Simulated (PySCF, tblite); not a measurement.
# AlCl₄H₄O₂−, an ion with solvent molecules: infrared bands, interaction energy, NMR shifts and electronic excitations

What infrared bands, interaction energy, NMR shifts and electronic excitations should one expect for `[Cl][Al-]([Cl])([Cl])[Cl]` with 2 × `O`?

Programs: tblite 0.8.0 and PySCF 2.14.0. All values are calculated, for the isolated system unless a continuum is named. Atoms count from 0, parts from 1.

## 1. The system as given

11 atoms, charge -1, multiplicity 1; geometry: rigid parts in contact. Parts: 1 = atoms 0–4, `[Cl][Al-]([Cl])([Cl])[Cl]`, charge -1; 2 = atoms 5–7, `O`, charge 0; 3 = atoms 8–10, `O`, charge 0.

## 2. Bringing the parts together with GFN2-xTB

What the job is given:

```
{"job": {"kind": "dock", "xc": "GFN2-xTB", "basis": "xTB"}, "charge": -1, "multiplicity": 1, "parts": [{"atoms": "0-4", "charge": -1, "multiplicity": 1}, {"atoms": "5-7", "charge": 0, "multiplicity": 1}, {"atoms": "8-10", "charge": 0, "multiplicity": 1}]}
Cl     0.608195    -1.861116    -0.808524
Al    -0.015737    -0.026616     0.020623
Cl    -2.067011     0.310168    -0.338080
Cl     1.042368     1.562056    -0.927473
Cl     0.407414     0.069311     2.078097
O     -0.655543     4.202494    -1.090400
H     -1.499745     3.749576    -1.144608
H      0.002981     3.494827    -1.175804
O      1.388202     4.808591     0.886851
H      0.825079     4.986852     0.124816
H      1.229700     3.884574     1.098734
```

With the program's defaults for keys left out, this is: GFN2-xTB search for minima from random contacts, gas phase.

Command:

```bash
> OMP_NUM_THREADS=1 python cluster_run.py task.json out
```

This one command runs all jobs of the session in turn.

The log of the run:

```text
step      E/eV     max force
  0    -815.77298    0.135
  1    -815.77370    0.130
  2    -815.78080    0.220
  3    -815.78282    0.192
  4    -815.78682    0.142
  5    -815.78896    0.117
  6    -815.79023    0.108
  7    -815.79137    0.103
  8    -815.79321    0.141
  9    -815.79571    0.225
 10    -815.79918    0.295
 11    -815.80371    0.283
 12    -815.80841    0.364
 13    -815.81412    0.240
 14    -815.81816    0.245
 15    -815.82070    0.113
 16    -815.82147    0.081
 17    -815.82224    0.095
 18    -815.82298    0.150
 19    -815.82353    0.076
 20    -815.82409    0.076
 21    -815.82516    0.081
 22    -815.82579    0.081
 23    -815.82656    0.071
 24    -815.82696    0.048
 25    -815.82723    0.047
 26    -815.82742    0.050
 27    -815.82766    0.064
 28    -815.82800    0.070
 29    -815.82851    0.080
 30    -815.82920    0.094
 31    -815.82991    0.080
 32    -815.83038    0.043
 33    -815.83060    0.034
 34    -815.83073    0.030
 35    -815.83089    0.043
 36    -815.83119    0.057
 37    -815.83180    0.078
 38    -815.83281    0.099
 39    -815.83388    0.107
 40    -815.83449    0.059
 41    -815.83482    0.084
 42    -815.83501    0.085
 43    -815.83528    0.059
 44    -815.83588    0.056
 45    -815.83637    0.043
 46    -815.83734    0.073
 47    -815.83783    0.067
 48    -815.83822    0.100
 49    -815.83856    0.049
 50    -815.83894    0.047
 51    -815.83934    0.092
 52    -815.83961    0.080
 53    -815.84052    0.093
 54    -815.84232    0.138
 55    -815.84533    0.279
 56    -815.84826    0.351
 57    -815.85139    0.223
 58    -815.85288    0.144
 59    -815.85364    0.087
 60    -815.85410    0.132
 61    -815.85467    0.068
 62    -815.85547    0.069
 63    -815.85593    0.070
 64    -815.85689    0.087
 65    -815.85757    0.097
 66    -815.85816    0.064
 67    -815.85836    0.032
 68    -815.85846    0.026
 69    -815.85855    0.026
 70    -815.85867    0.039
 71    -815.85879    0.045
 72    -815.85891    0.040
 73    -815.85903    0.028
 74    -815.85920    0.028
 75    -815.85947    0.045
 76    -815.85986    0.056
 77    -815.86023    0.072
 78    -815.86045    0.057
 79    -815.86063    0.024
 80    -815.86069    0.018
 81    -815.86073    0.019
 82    -815.86078    0.021
 83    -815.86087    0.029
 84    -815.86102    0.040
 85    -815.86121    0.036
 86    -815.86131    0.023
 87    -815.86135    0.016
 88    -815.86139    0.016
 89    -815.86144    0.019
 90    -815.86154    0.035
 91    -815.86164    0.046
 92    -815.86176    0.042
 93    -815.86186    0.032
 94    -815.86196    0.026
 95    -815.86206    0.022
 96    -815.86214    0.030
 97    -815.86222    0.030
 98    -815.86231    0.025
 99    -815.86245    0.039
100    -815.86269    0.064
101    -815.86315    0.097
102    -815.86399    0.141
103    -815.86518    0.137
104    -815.86628    0.094
105    -815.86694    0.078
106    -815.86742    0.077
107    -815.86771    0.055
108    -815.86792    0.043
109    -815.86804    0.030
110    -815.86812    0.023
111    -815.86823    0.023
112    -815.86833    0.027
113    -815.86847    0.025
114    -815.86869    0.033
115    -815.86887    0.033
116    -815.86910    0.036
117    -815.86930    0.043
118    -815.86943    0.035
119    -815.86953    0.025
120    -815.86962    0.020
121    -815.86971    0.024
122    -815.86980    0.040
123    -815.86991    0.046
124    -815.87006    0.047
125    -815.87028    0.040
126    -815.87048    0.027
127    -815.87059    0.040
128    -815.87063    0.024
129    -815.87067    0.069
130    -815.87076    0.029
131    -815.87085    0.024
132    -815.87106    0.038
133    -815.87120    0.031
134    -815.87137    0.031
135    -815.87147    0.031
136    -815.87158    0.026
137    -815.87163    0.018
138    -815.87166    0.016
139    -815.87169    0.029
140    -815.87173    0.033
141    -815.87177    0.028
142    -815.87181    0.018
143    -815.87187    0.020
144    -815.87194    0.023
145    -815.87205    0.038
146    -815.87208    0.046
147    -815.87223    0.043
148    -815.87230    0.045
149    -815.87250    0.032
150    -815.87262    0.035
151    -815.87297    0.053
152    -815.87342    0.064
153    -815.87403    0.056
154    -815.87408    0.243
155    -815.87479    0.075
156    -815.87519    0.055
157    -815.87555    0.077
158    -815.87630    0.100
159    -815.87715    0.148
160    -815.87806    0.184
161    -815.88052    0.206
162    -815.88299    0.158
163    -815.88472    0.175
164    -815.88840    0.256
165    -815.89103    0.238
166    -815.89629    0.289
167    -815.89763    0.085
168    -815.89825    0.191
169    -815.89959    0.151
170    -815.90061    0.101
171    -815.90217    0.095
172    -815.90298    0.070
173    -815.90353    0.066
174    -815.90438    0.063
175    -815.90496    0.061
176    -815.90544    0.061
177    -815.90583    0.089
178    -815.90631    0.067
179    -815.90654    0.048
180    -815.90674    0.032
181    -815.90695    0.047
182    -815.90713    0.062
183    -815.90735    0.065
184    -815.90757    0.054
185    -815.90776    0.033
186    -815.90790    0.023
187    -815.90800    0.032
188    -815.90811    0.039
189    -815.90824    0.044
190    -815.90840    0.046
191    -815.90855    0.042
192    -815.90869    0.033
193    -815.90883    0.034
194    -815.90899    0.038
195    -815.90914    0.033
196    -815.90925    0.039
197    -815.90936    0.041
198    -815.90946    0.034
199    -815.90955    0.021
200    -815.90962    0.021
201    -815.90962    0.021
202    -815.91110    0.024
203    -815.91124    0.019
204    -815.91128    0.004

distinct minima (kcal/mol above the lowest): 0.00 0.99 1.74
binding energy -17.681 kcal/mol
```

It took 5.9 s on 1 thread of AMD EPYC 9R45, shared host.

Along the way:

```
step  energy from step 0 (eV)  largest force (eV/Å)
   0                   0.0000                0.1351
   8                  -0.0202                0.1404
  16                  -0.0485                0.0810
  24                  -0.0540                0.0482
  32                  -0.0574                0.0430
  40                  -0.0615                0.0590
  48                  -0.0652                0.1000
  56                  -0.0753                0.3506
  64                  -0.0839                0.0863
  72                  -0.0859                0.0399
  80                  -0.0877                0.0179
  88                  -0.0884                0.0162
  96                  -0.0892                0.0303
 104                  -0.0933                0.0947
 112                  -0.0954                0.0274
 120                  -0.0966                0.0199
 128                  -0.0977                0.0245
 136                  -0.0986                0.0262
 144                  -0.0990                0.0230
 152                  -0.1004                0.0641
 160                  -0.1051                0.1832
 168                  -0.1253                0.1908
 176                  -0.1325                0.0607
 184                  -0.1346                0.0540
 192                  -0.1357                0.0338
 200                  -0.1366                0.0215
 204                  -0.1383                0.0037
```

Distances of close pairs at the start and the end, largest changes first:

```
   bond  before (Å)  after (Å)  change (Å)
Al1–Cl2       2.109      2.121      +0.011
Al1–Cl3       2.131      2.121      -0.011
Al1–Cl4       2.103      2.111      +0.008
  O8–H9       0.964      0.971      +0.007
  O5–H7       0.970      0.964      -0.006
  O5–H6       0.960      0.965      +0.005
Cl0–Al1       2.108      2.104      -0.004
 O8–H10       0.961      0.963      +0.002
```

Contacts between the parts in the structure taken on (a selection, picked against the atoms' radii; other short pairs can be missing):

```
    atoms  distance (Å)  kind (by distance and angle)  angle (°)
  H9···O5          1.90                 hydrogen bond        163
H10···Cl4          2.50                 hydrogen bond        159
 H6···Cl2          2.51                 hydrogen bond        150
 H7···Cl3          2.51                 hydrogen bond        150
```

Minima and a leading contact of each: 0.00 kcal/mol, H9···O5 1.90 Å (hydrogen bond); 0.99 kcal/mol, H7···O8 1.92 Å (hydrogen bond); 1.74 kcal/mol, H10···O5 1.84 Å (hydrogen bond).

## 3. Harmonic vibrations: GFN2-xTB

What the job is given:

```
{"job": {"kind": "ir", "xc": "GFN2-xTB", "basis": "xTB"}, "charge": -1, "multiplicity": 1, "parts": [{"atoms": "0-4", "charge": -1, "multiplicity": 1}, {"atoms": "5-7", "charge": 0, "multiplicity": 1}, {"atoms": "8-10", "charge": 0, "multiplicity": 1}]}
Cl     0.062115    -1.755084    -0.092217
Al     0.031217     0.343095    -0.239527
Cl    -1.959952     1.022880    -0.506600
Cl     1.188211     0.971040    -1.902221
Cl     0.824916     1.200481     1.518376
O     -0.315245     3.899933    -1.151013
H     -1.038570     3.323577    -0.877280
H      0.358632     3.301503    -1.494460
O      0.797979     4.616209     1.359888
H      0.408487     4.556624     0.472425
H      0.908179     3.700521     1.636811
```

With the program's defaults for keys left out, this is: GFN2-xTB harmonic vibrations, gas phase.

The log of the run:

```text
mode    cm-1     km/mol
  1      22.5      1.26
  2      25.4      0.11
  3      57.7      0.01
  4      71.9      1.64
  5      93.9      0.03
  6      95.7      0.56
  7     113.8      1.20
  8     149.9     12.71
  9     150.2     12.70
 10     154.2     24.45
 11     201.3      2.47
 12     233.6     34.91
 13     287.5      0.38
 14     324.5      0.10
 15     330.3     29.82
 16     390.1     15.97
 17     429.3     94.00
 18     438.1     46.94
 19     454.9    148.20
 20     494.9    269.71
 21     613.7    198.12
 22    1538.4    233.72
 23    1577.3    343.25
 24    3423.1    156.71
 25    3533.5     30.30
 26    3561.8     91.69
 27    3583.4    128.64
```

Run time: 0.67 s. Hardware: 1 thread of AMD EPYC 9R45, shared host; peak memory 0.19 GiB.

The strongest bands and the atoms that carry them:

```
cm⁻¹  km/mol               atoms
 455   148.2  Al1 61 %, Cl0 28 %
 495   269.7    H6 38 %, H7 37 %
 614   198.1             H9 81 %
1538   233.7    H6 46 %, H7 46 %
1577   343.2   H9 49 %, H10 43 %
3423   156.7             H9 92 %
```

Strongest bands of the parts alone (cm⁻¹, km/mol): part 1: 441 (111), 441 (111), 442 (111); part 2: 1539 (133), 3643 (7), 3652 (17); part 3: 1539 (133), 3643 (7), 3652 (17).

On forming the cluster at 298.15 K and 1 atm (harmonic, kcal/mol): zero-point energy +3.43, all enthalpy terms beyond the electronic energy +2.88, −TΔS +16.60.

(Continued in part 2 of 4.)
